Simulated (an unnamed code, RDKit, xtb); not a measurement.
**Isomers of C6H10S, a sample narrowed down**

A sample of isomers of C6H10S is drawn. Aim: find which of them has the lowest free energy at 298.15 K, then its properties. The sample is small against all isomers, and the most stable one of this formula need not be in it.

The funnel: GFN2-xTB relaxations, single points with a density functional, relaxations at PBE0-D3(BJ)/def2-SVP, harmonic vibrations (at GFN2-xTB), and a last energy at a higher level. All values are calculated.

### Step 1. Candidates

Isomers were taken from a list of plausible structures; this is a sample, not all of them. That gives 14 candidates.

| label | SMILES | spin |
| --- | --- | --- |
| c040 | CC(C)C#CCS | singlet |
| c200 | CC#CCCSC | singlet |
| c207 | C1SC[C@H]2C[C@@H]1C2 | singlet |
| c343 | C#C[C@H](C)SCC | singlet |
| c357 | C=CC(=S)C(C)C | singlet |
| c502 | CC(=S)C=C(C)C | singlet |
| c551 | S[C@H]1[C@@H]2CC[C@H]1C2 | singlet |
| c703 | S=CCC1CCC1 | singlet |
| c704 | CC1=CCCCS1 | singlet |
| c733 | C=CSC1CCC1 | singlet |
| c915 | C=C(SC)C1CC1 | singlet |
| c916 | SCCC1=CCC1 | singlet |
| c958 | CCSC1=C(C)C1 | singlet |
| c974 | C=C1CCSCC1 | singlet |

Candidates are built by distance geometry, with a force field where one applies, in up to four conformers (letters a to d).

### Step 2. Search with GFN2-xTB

All 34 starts are relaxed the same way. One of them, c703b (taken from a list of plausible isomers, embedded by distance geometry and MMFF94), in full:

The input, start.xyz:

```xyz
17
c703b
C     -0.790124    -0.302336     1.989074
C      0.426607    -0.021311     1.190891
C      0.182650     0.064717    -0.372682
C     -0.087209    -1.344997    -1.081021
C      1.426226    -1.310993    -1.429861
C      1.418846     0.239156    -1.271369
S     -0.864337    -1.587480     2.982937
H     -1.622038     0.444543     1.904918
H      0.812994     1.027079     1.497163
H      1.245054    -0.728244     1.370883
H     -0.640160     0.745447    -0.577220
H     -0.390729    -2.168779    -0.440893
H     -0.675452    -1.285466    -1.919087
H      1.693162    -1.660921    -2.409992
H      2.107093    -1.857498    -0.694755
H      2.277191     0.666813    -0.787535
H      1.222318     0.786757    -2.202923
```

Launch:

```bash
$ xtb start.xyz --gfn 2 --opt
```

What it wrote, shortened:

```text
* xtb version 6.7.1
[...]
          :  # basis functions                  44          :
[...]
          :  # electrons                        40          :
[...]
          :  Hamiltonian                  GFN2-xTB          :
[...]
          :  net charge                          0          :
          :  unpaired electrons                  0          :
[...]
   *** convergence criteria satisfied after 12 iterations ***
[...]
   *** GEOMETRY OPTIMIZATION CONVERGED AFTER 28 ITERATIONS ***
[...]
   *** convergence criteria satisfied after 3 iterations ***
[...]
         ::                     SUMMARY                     ::
         :::::::::::::::::::::::::::::::::::::::::::::::::::::
         :: total energy             -21.148656726816 Eh    ::
         :: gradient norm              0.000257460833 Eh/a0 ::
         :: HOMO-LUMO gap              1.459225072270 eV    ::
         ::.................................................::
         :: SCC energy               -21.430000580193 Eh    ::
         :: -> isotropic ES            0.005857954005 Eh    ::
         :: -> anisotropic ES          0.001967731325 Eh    ::
         :: -> anisotropic XC          0.014803972274 Eh    ::
         :: -> dispersion             -0.011892042626 Eh    ::
         :: repulsion energy           0.281343853377 Eh    ::
         :: add. restraining           0.000000000000 Eh    ::
         :: total charge               0.000000000000 e     ::
         :::::::::::::::::::::::::::::::::::::::::::::::::::::
[...]
        20        2.0000           -0.3585357              -9.7563 (HOMO)
        21                         -0.3049102              -8.2970 (LUMO)
[...]
     #   Z          covCN         q      C6AA      α(0)
     1   6          2.885     0.065    26.552     8.448
     2   6          3.845    -0.065    21.707     6.627
     3   6          4.028    -0.012    20.707     6.464
     4   6          3.974    -0.061    21.600     6.603
     5   6          3.973    -0.058    21.537     6.594
     6   6          3.974    -0.062    21.616     6.606
     7  16          1.020    -0.223   148.595    20.617
     8   1          0.925     0.044     2.397     2.421
     9   1          0.924     0.059     2.207     2.323
    10   1          0.924     0.065     2.145     2.290
    11   1          0.924     0.031     2.565     2.505
    12   1          0.925     0.043     2.407     2.426
    13   1          0.925     0.032     2.563     2.503
    14   1          0.925     0.035     2.518     2.481
[...]
     #   Z sym  total        # sym  WBO       # sym  WBO       # sym  WBO
 ---------------------------------------------------------------------------
     1   6      3.960 --     7      1.883     2      1.065     8      0.967
     2   6      3.994 --     1      1.065    10      0.972     3      0.959
                             9      0.942
     3   6      3.987 --     4      0.997     6      0.990    11      0.973
                             2      0.959
     4   6      3.992 --     5      1.005     3      0.997    13      0.983
                            12      0.980
     5   6      3.992 --     4      1.005     6      1.005    14      0.983
                            15      0.983
     6   6      3.992 --     5      1.005     3      0.990    17      0.982
                            16      0.981
     7  16      2.016 --     1      1.883
     8   1      0.998 --     1      0.967
[...]
molecular dipole:
                 x           y           z       tot (Debye)
 q only:        0.466       0.598      -0.765
   full:        0.430       0.869      -0.900       3.363
molecular quadrupole (traceless):
[...]
          | TOTAL ENERGY              -21.148656726816 Eh   |
          | GRADIENT NORM               0.000257460833 Eh/α |
          | HOMO-LUMO GAP               1.459225072270 eV   |
           -------------------------------------------------
[...]
```

### Step 3. Distinct minima at GFN2-xTB


| label | start | SMILES after | spin | energy (kcal/mol) |
| --- | --- | --- | --- | --- |
| c207a | drawn | C1SC[C@H]2C[C@@H]1C2 | singlet | 0.0 |
| c704a | drawn | CC1=CCCCS1 | singlet | 2.0 |
| c551a | drawn | S[C@H]1[C@@H]2CC[C@H]1C2 | singlet | 5.0 |
| c974a | drawn | C=C1CCSCC1 | singlet | 6.4 |
| c974b | drawn | C=C1CCSCC1 | singlet | 9.1 |
| c502a | drawn | CC(=S)C=C(C)C | singlet | 16.9 |
| c703b | drawn | S=CCC1CCC1 | singlet | 20.8 |
| c703c | drawn | S=CCC1CCC1 | singlet | 21.1 |
| c703d | drawn | S=CCC1CCC1 | singlet | 21.7 |
| c357a | drawn | C=CC(=S)C(C)C | singlet | 24.0 |
| c357d | drawn | C=CC(=S)C(C)C | singlet | 24.2 |
| c357b | drawn | C=CC(=S)C(C)C | singlet | 24.2 |
| c357c | drawn | C=CC(=S)C(C)C | singlet | 26.2 |
| c733b | drawn | C=CSC1CCC1 | singlet | 27.2 |
| c916a | drawn | SCCC1=CCC1 | singlet | 27.5 |
| c916b | drawn | SCCC1=CCC1 | singlet | 27.7 |
| c733a | drawn | C=CSC1CCC1 | singlet | 27.7 |
| c916d | drawn | SCCC1=CCC1 | singlet | 29.2 |
| c915b | drawn | C=C(SC)C1CC1 | singlet | 30.9 |
| c915a | drawn | C=C(SC)C1CC1 | singlet | 32.8 |
| c040a | drawn | CC(C)C#CCS | singlet | 33.8 |
| c040b | drawn | CC(C)C#CCS | singlet | 35.6 |

### Step 4. Single points on the low minima

A choice of the minima (the low ones first, few conformers of a pattern, up to a cap) and the lowest that fell apart get a single point at r2SCAN-D4/def2-SVP on the tight-binding geometry, and one at HF/STO-3G for comparison. The lowest singlets are also tried as triplets at the same geometry (label ending in t). Within 30 kcal/mol but not screened, among others: c703d, c357b, c357c, c916d. The first, c207a:

The input, input.yaml:

```yaml
crystal:
  periodic: [false, false, false]
  atoms:
    - {symbol: C, position_ang: [2.093961, -0.682452, 0.362179]}
    - {symbol: C, position_ang: [0.315904, -0.503544, -1.858244]}
    - {symbol: C, position_ang: [-0.593444, -0.380792, -0.650959]}
    - {symbol: C, position_ang: [-0.284827, -1.483786, 0.372612]}
    - {symbol: C, position_ang: [0.728485, -0.514719, 1.000045]}
    - {symbol: C, position_ang: [-0.057535, 0.643504, 0.363214]}
    - {symbol: S, position_ang: [2.080275, -0.260635, -1.422178]}
    - {symbol: H, position_ang: [2.826531, -0.004844, 0.801546]}
    - {symbol: H, position_ang: [2.450690, -1.708449, 0.470580]}
    - {symbol: H, position_ang: [0.104338, 0.268876, -2.598142]}
    - {symbol: H, position_ang: [0.208350, -1.482863, -2.328124]}
    - {symbol: H, position_ang: [-1.629911, -0.274778, -0.977172]}
    - {symbol: H, position_ang: [0.109493, -2.420455, -0.019565]}
    - {symbol: H, position_ang: [-1.126668, -1.690936, 1.029506]}
    - {symbol: H, position_ang: [0.824254, -0.523488, 2.087509]}
    - {symbol: H, position_ang: [-0.837679, 1.022987, 1.018795]}
    - {symbol: H, position_ang: [0.524857, 1.471574, -0.035692]}
basis:
  gaussian: {orbitals: def2-SVP}
hamiltonian: {xc: {name: r2SCAN}, dispersion: d4}
scf: {lower_state_search: off}
```

Launch:

```bash
$ dft run input.yaml --threads 4 --pin off --max-ram 7830MiB --events-out events.jsonl --progress --plain --runs-dir runs
```

What it wrote, shortened:

```text
Warning: RAYON_NUM_THREADS=4 ignored (pool sized by the plan → 4); use --threads N
Functional definition: r2SCAN
  name "r2SCAN"
[...]
1733 factors; their error is unknown
[...]
mean field -17207.14997874 eV, -632.3510982935 hartree, gradient 2.2e-6 eV, S^2 0.000000; 0 other end points of the search recorded, 0 dependent functions left out
reference -17207.14998958 eV, -632.3510986919 hartree; 31, 31 occupied and 121, 121 virtual orbitals, 1733 factors
Total energy: -17207.27505008 eV, -632.3556945804 hartree
Checks for a lower state left out: stability, starts, cluster_reference, orbital_swaps, neighbouring_geometries, increment
```

Run time: 2.4 s. Hardware: 4 threads of Arm Neoverse V1, shared host; peak memory 0.22 GiB.

Relative energies in kcal/mol, each column from its lowest structure that stays in one piece:

| label | SMILES | spin | GFN2-xTB | HF/STO-3G | r2SCAN-D4/def2-SVP |
| --- | --- | --- | --- | --- | --- |
| c704a | CC1=CCCCS1 | singlet | 2.0 | 6.9 | 0.0 |
| c974a | C=C1CCSCC1 | singlet | 6.4 | 13.9 | 5.4 |
| c974b | C=C1CCSCC1 | singlet | 9.1 | 17.5 | 9.7 |
| c207a | C1SC[C@H]2C[C@@H]1C2 | singlet | 0.0 | 0.0 | 13.0 |
| c502a | CC(=S)C=C(C)C | singlet | 16.9 | 60.2 | 13.5 |
| c357d | C=CC(=S)C(C)C | singlet | 24.2 | 61.1 | 19.5 |
| c551a | S[C@H]1[C@@H]2CC[C@H]1C2 | singlet | 5.0 | 14.3 | 19.6 |
| c357a | C=CC(=S)C(C)C | singlet | 24.0 | 60.9 | 19.9 |
| c703b | S=CCC1CCC1 | singlet | 20.8 | 43.8 | 29.5 |
| c703c | S=CCC1CCC1 | singlet | 21.1 | 43.8 | 29.7 |
| c916a | SCCC1=CCC1 | singlet | 27.5 | 50.7 | 32.0 |
| c916b | SCCC1=CCC1 | singlet | 27.7 | 49.3 | 32.6 |
| c733b | C=CSC1CCC1 | singlet | 27.2 | 41.4 | 33.8 |
| c733a | C=CSC1CCC1 | singlet | 27.7 | 41.1 | 33.8 |
| c704at | CC1=CCCCS1 | triplet | – | – | 87.8 |
| c974at | C=C1CCSCC1 | triplet | – | – | 102.3 |

Measured from c704a, GFN2-xTB misplaces c551a by 17 kcal/mol against r2SCAN-D4/def2-SVP, so minima dropped on its energies alone could hide the lowest isomer.

### Step 5. Refinement at PBE0-D3(BJ)/def2-SVP

6 candidates are relaxed at PBE0-D3(BJ)/def2-SVP (chosen among the lowest in one piece, one conformer a pattern). The first, c704a:

The input, input.yaml:

```yaml
crystal:
  periodic: [false, false, false]
  atoms:
    - symbol: C
      position_ang: [-1.356011, 0.727994, -2.388623]
    - symbol: C
      position_ang: [-0.659651, 0.554278, -1.076036]
    - symbol: C
      position_ang: [0.146066, 1.464003, -0.541155]
    - symbol: C
      position_ang: [0.909292, 1.356460, 0.744376]
    - symbol: C
      position_ang: [1.036858, -0.079830, 1.241763]
    - symbol: C
      position_ang: [-0.326975, -0.736021, 1.338725]
    - symbol: S
      position_ang: [-1.027354, -1.003994, -0.321190]
    - symbol: H
      position_ang: [-2.435592, 0.683176, -2.250428]
    - symbol: H
      position_ang: [-1.093856, 1.682521, -2.838838]
    - symbol: H
      position_ang: [-1.076746, -0.075794, -3.068703]
    - symbol: H
      position_ang: [0.278318, 2.396389, -1.075446]
    - symbol: H
      position_ang: [0.413356, 1.966811, 1.508210]
    - symbol: H
      position_ang: [1.906284, 1.779936, 0.596840]
    - symbol: H
      position_ang: [1.661510, -0.654303, 0.554413]
    - symbol: H
      position_ang: [1.514166, -0.088793, 2.224555]
    - symbol: H
      position_ang: [-1.026959, -0.118259, 1.902614]
    - symbol: H
      position_ang: [-0.271494, -1.724864, 1.793009]
basis:
  gaussian:
    orbitals: def2-SVP
hamiltonian:
  xc: pbe0
  dispersion: d3bj
scf:
  lower_state_search: "off"
relax:
  f_tol: 0.006
```

Launch:

```bash
$ dft run input.yaml --threads 4 --pin off --max-ram 7830MiB --events-out events.jsonl --progress --plain --runs-dir runs
```

What it wrote, shortened:

```text
Warning: RAYON_NUM_THREADS=4 ignored (pool sized by the plan → 4); use --threads N
[...]
Functional definition: PBE0
  name "PBE0"
[...]
1728 factors; integrals over basis functions are off by at most 3.1e-4 eV
[...]
mean field -17201.02899380 eV, -632.1261562459 hartree, gradient 7.7e-6 eV, S^2 0.000000; 0 other end points of the search recorded, 0 dependent functions left out
[...]
reference -17201.02902347 eV, -632.1261573362 hartree; 31, 31 occupied and 121, 121 virtual orbitals, 1728 factors
relax step   1: F+E_penalty+E_count = -17201.44275180 eV  Δ(F+E_penalty+E_count) = +0.000e0 eV  max|allowed force component| = 6.698e-1 eV/Å  Δτ_max = 0.0000 Å  (16 SCF iters, accepted)
[...]
relax step   5: F+E_penalty+E_count = -17201.48897646 eV  Δ(F+E_penalty+E_count) = -1.079e-4 eV  max|allowed force component| = 6.968e-3 eV/Å  Δτ_max = 0.0036 Å  (13 SCF iters, accepted)
[...]
Atom 8 at    -1.081480     1.684161    -2.855284 Å, force     0.000926     0.000304    -0.000210 eV/Å
Atom 9 at    -1.105523    -0.084381    -3.087547 Å, force    -0.000588    -0.000869    -0.000071 eV/Å
Atom 10 at     0.263922     2.410835    -1.103754 Å, force    -0.000359     0.001853     0.000419 eV/Å
Atom 11 at     0.461562     2.007879     1.505039 Å, force     0.000281     0.001068     0.000318 eV/Å
Atom 12 at     1.932725     1.767075     0.581998 Å, force     0.000612    -0.000750    -0.000732 eV/Å
Atom 13 at     1.697229    -0.657095     0.616766 Å, force     0.001123    -0.000791    -0.000609 eV/Å
Atom 14 at     1.475863    -0.057910     2.269419 Å, force    -0.000011     0.000346     0.000623 eV/Å
Atom 15 at    -1.035313    -0.178247     1.937963 Å, force    -0.001101     0.000896     0.000620 eV/Å
Atom 16 at    -0.248634    -1.763037     1.758605 Å, force    -0.000152    -0.000366     0.000102 eV/Å
Dipole moment:     0.147083     0.162695     0.172197 e Å
Checks for a lower state left out: stability, starts, cluster_reference, orbital_swaps, neighbouring_geometries, increment
```

Wall time 15 s (4 threads of Arm Neoverse V1, shared host); peak memory 0.42 GiB.

Energy change by step (eV): 0.0000, -0.0409, -0.0457, -0.0461, -0.0462, -0.0462.

After the run. Some bond lengths: C1–C2 1.498 Å, C2–C3 1.343 Å, C3–C4 1.499 Å, C4–C5 1.523 Å, C5–C6 1.519 Å, C2–S7 1.766 Å, C6–S7 1.814 Å, C1–H8 1.102 Å, C1–H9 1.099 Å, C1–H10 1.103 Å, C3–H11 1.096 Å, C4–H12 1.107 Å, C4–H13 1.103 Å, C5–H14 1.102 Å, C5–H15 1.102 Å, C6–H16 1.102 Å. Some angles: C1–C2–C3 123.3°, C1–C2–S7 112.3°, C3–C2–S7 124.4°, C2–C3–C4 126.7°, C3–C4–C5 113.9°, C4–C5–C6 112.1°, C5–C6–S7 112.2°, C2–S7–C6 100.6°, C2–C1–H8 111.1°, C2–C1–H9 110.7°.

### Step 6. The relaxed candidates

| label | spin | r2SCAN-D4/def2-SVP (kcal/mol) | PBE0-D3(BJ)/def2-SVP, relaxed (kcal/mol) | time |
| --- | --- | --- | --- | --- |
| c704a | singlet | 0.0 | 0.0 | 15 s |
| c974a | singlet | 5.4 | 4.6 | 21 s |
| c207a | singlet | 13.0 | 9.1 | 19 s |
| c551a | singlet | 19.6 | 15.6 | 16 s |
| c502a | singlet | 13.5 | 17.0 | 15 s |
| c357d | singlet | 19.5 | 21.8 | 15 s |

c704a: Some bond lengths: C1–C2 1.498 Å, C2–C3 1.343 Å, C3–C4 1.499 Å, C4–C5 1.523 Å, C5–C6 1.519 Å, C2–S7 1.766 Å, C6–S7 1.814 Å, C1–H8 1.102 Å, C1–H9 1.099 Å, C1–H10 1.103 Å, C3–H11 1.096 Å, C4–H12 1.107 Å, C4–H13 1.103 Å, C5–H14 1.102 Å, C5–H15 1.102 Å, C6–H16 1.102 Å. Some angles: C1–C2–C3 123.3°, C1–C2–S7 112.3°, C3–C2–S7 124.4°, C2–C3–C4 126.7°, C3–C4–C5 113.9°, C4–C5–C6 112.1°, C5–C6–S7 112.2°, C2–S7–C6 100.6°, C2–C1–H8 111.1°, C2–C1–H9 110.7°.

c974a: Some bond lengths: C1–C2 1.337 Å, C2–C3 1.505 Å, C3–C4 1.527 Å, C2–C6 1.505 Å, C5–C6 1.527 Å, C4–S7 1.813 Å, C5–S7 1.813 Å, C1–H8 1.094 Å, C1–H9 1.094 Å, C3–H10 1.102 Å, C3–H11 1.105 Å, C4–H12 1.103 Å, C4–H13 1.100 Å, C5–H14 1.100 Å, C5–H15 1.103 Å, C6–H16 1.102 Å. Some angles: C1–C2–C3 122.2°, C1–C2–C6 122.2°, C3–C2–C6 115.7°, C2–C3–C4 112.4°, C3–C4–S7 112.6°, C2–C6–C5 112.4°, C6–C5–S7 112.6°, C4–S7–C5 97.4°, C2–C1–H8 121.4°, C2–C1–H9 121.4°.

c207a: Some bond lengths: C2–C3 1.519 Å, C3–C4 1.542 Å, C1–C5 1.519 Å, C4–C5 1.542 Å, C3–C6 1.545 Å, C5–C6 1.545 Å, C1–S7 1.830 Å, C2–S7 1.830 Å, C1–H8 1.101 Å, C1–H9 1.102 Å, C2–H10 1.101 Å, C2–H11 1.102 Å, C3–H12 1.102 Å, C4–H13 1.103 Å, C4–H14 1.100 Å, C5–H15 1.102 Å. Some angles: C2–C3–C4 111.3°, C2–C3–C6 112.6°, C4–C3–C6 87.6°, C3–C2–S7 113.4°, C3–C4–C5 87.2°, C1–C5–C4 111.3°, C1–C5–C6 112.6°, C4–C5–C6 87.6°, C5–C1–S7 113.4°, C3–C6–C5 86.9°.

c551a: Some bond lengths: C1–C2 1.551 Å, C2–C3 1.532 Å, C3–C4 1.556 Å, C1–C5 1.551 Å, C4–C5 1.533 Å, C2–C6 1.546 Å, C5–C6 1.544 Å, C1–S7 1.813 Å, S7–H8 1.351 Å, C1–H9 1.102 Å, C2–H10 1.099 Å, C3–H11 1.101 Å, C3–H12 1.101 Å, C4–H13 1.101 Å, C4–H14 1.101 Å, C5–H15 1.099 Å. Some angles: C1–C2–C3 100.7°, C1–C2–C6 86.9°, C3–C2–C6 101.9°, C2–C1–C5 82.2°, C2–C1–S7 113.0°, C5–C1–S7 117.4°, C2–C3–C4 99.1°, C3–C4–C5 99.1°, C1–C5–C4 100.6°, C1–C5–C6 87.0°.

### Step 7. Vibrations and thermal terms

The lowest few in one piece go on as finalists (c551a, c502a, c357d drop out). In this search the thermal terms come from GFN2-xTB at its own nearest minimum. The first, c704a:

The input, start.xyz:

```xyz
17
c704a
C     -1.365703     0.729580    -2.390753
C     -0.668515     0.552057    -1.076899
C      0.147351     1.476342    -0.543546
C      0.919717     1.357683     0.735240
C      1.026701    -0.066974     1.262784
C     -0.325751    -0.755797     1.323359
S     -1.042707    -1.001382    -0.324261
H     -2.460233     0.708923    -2.265042
H     -1.081480     1.684161    -2.855284
H     -1.105523    -0.084381    -3.087547
H      0.263922     2.410835    -1.103754
H      0.461562     2.007879     1.505039
H      1.932725     1.767075     0.581998
H      1.697229    -0.657095     0.616766
H      1.475863    -0.057910     2.269419
H     -1.035313    -0.178247     1.937963
H     -0.248634    -1.763037     1.758605
```

Launch:

```bash
$ xtb start.xyz --gfn 2 --ohess tight
```

What it wrote, shortened:

```text
* xtb version 6.7.1
[...]
          :  # basis functions                  44          :
[...]
          :  # electrons                        40          :
[...]
          :  Hamiltonian                  GFN2-xTB          :
[...]
          :  net charge                          0          :
          :  unpaired electrons                  0          :
[...]
   *** convergence criteria satisfied after 12 iterations ***
[...]
   *** GEOMETRY OPTIMIZATION CONVERGED AFTER 7 ITERATIONS ***
[...]
   *** convergence criteria satisfied after 3 iterations ***
[...]
         ::                     SUMMARY                     ::
         :::::::::::::::::::::::::::::::::::::::::::::::::::::
         :: total energy             -21.178626150154 Eh    ::
         :: gradient norm              0.000149349383 Eh/a0 ::
         :: HOMO-LUMO gap              4.017559785964 eV    ::
         ::.................................................::
         :: SCC energy               -21.475990558055 Eh    ::
         :: -> isotropic ES            0.004322027140 Eh    ::
         :: -> anisotropic ES          0.003251869520 Eh    ::
         :: -> anisotropic XC          0.013369455263 Eh    ::
         :: -> dispersion             -0.012903245624 Eh    ::
         :: repulsion energy           0.297364407901 Eh    ::
         :: add. restraining           0.000000000000 Eh    ::
         :: total charge              -0.000000000000 e     ::
         :::::::::::::::::::::::::::::::::::::::::::::::::::::
[...]
        20        2.0000           -0.3490748              -9.4988 (HOMO)
        21                         -0.2014322              -5.4812 (LUMO)
[...]
molecular dipole:
                 x           y           z       tot (Debye)
 q only:        0.228       0.315       0.193
   full:        0.389       0.553       0.412       2.012
molecular quadrupole (traceless):
[...]
          | TOTAL ENERGY              -21.178626150155 Eh   |
          | TOTAL ENTHALPY            -21.026356795150 Eh   |
          | TOTAL FREE ENERGY         -21.066964537704 Eh   |
          | GRADIENT NORM               0.000149307612 Eh/α |
[...]
```

### Step 8. Zero-point energy and free-energy terms

As xtb prints them, at 298.15 K, with its own treatment of low modes:

| label | SMILES | spin | lowest mode (cm⁻¹) | zero-point (kcal/mol) | G − E (kcal/mol) |
| --- | --- | --- | --- | --- | --- |
| c704a | CC1=CCCCS1 | singlet | 82 | 90.2 | 70.1 |
| c974a | C=C1CCSCC1 | singlet | 96 | 90.4 | 70.8 |
| c207a | C1SC[C@H]2C[C@@H]1C2 | singlet | 90 | 91.7 | 72.7 |

(Part 1 of 2 ends here.)
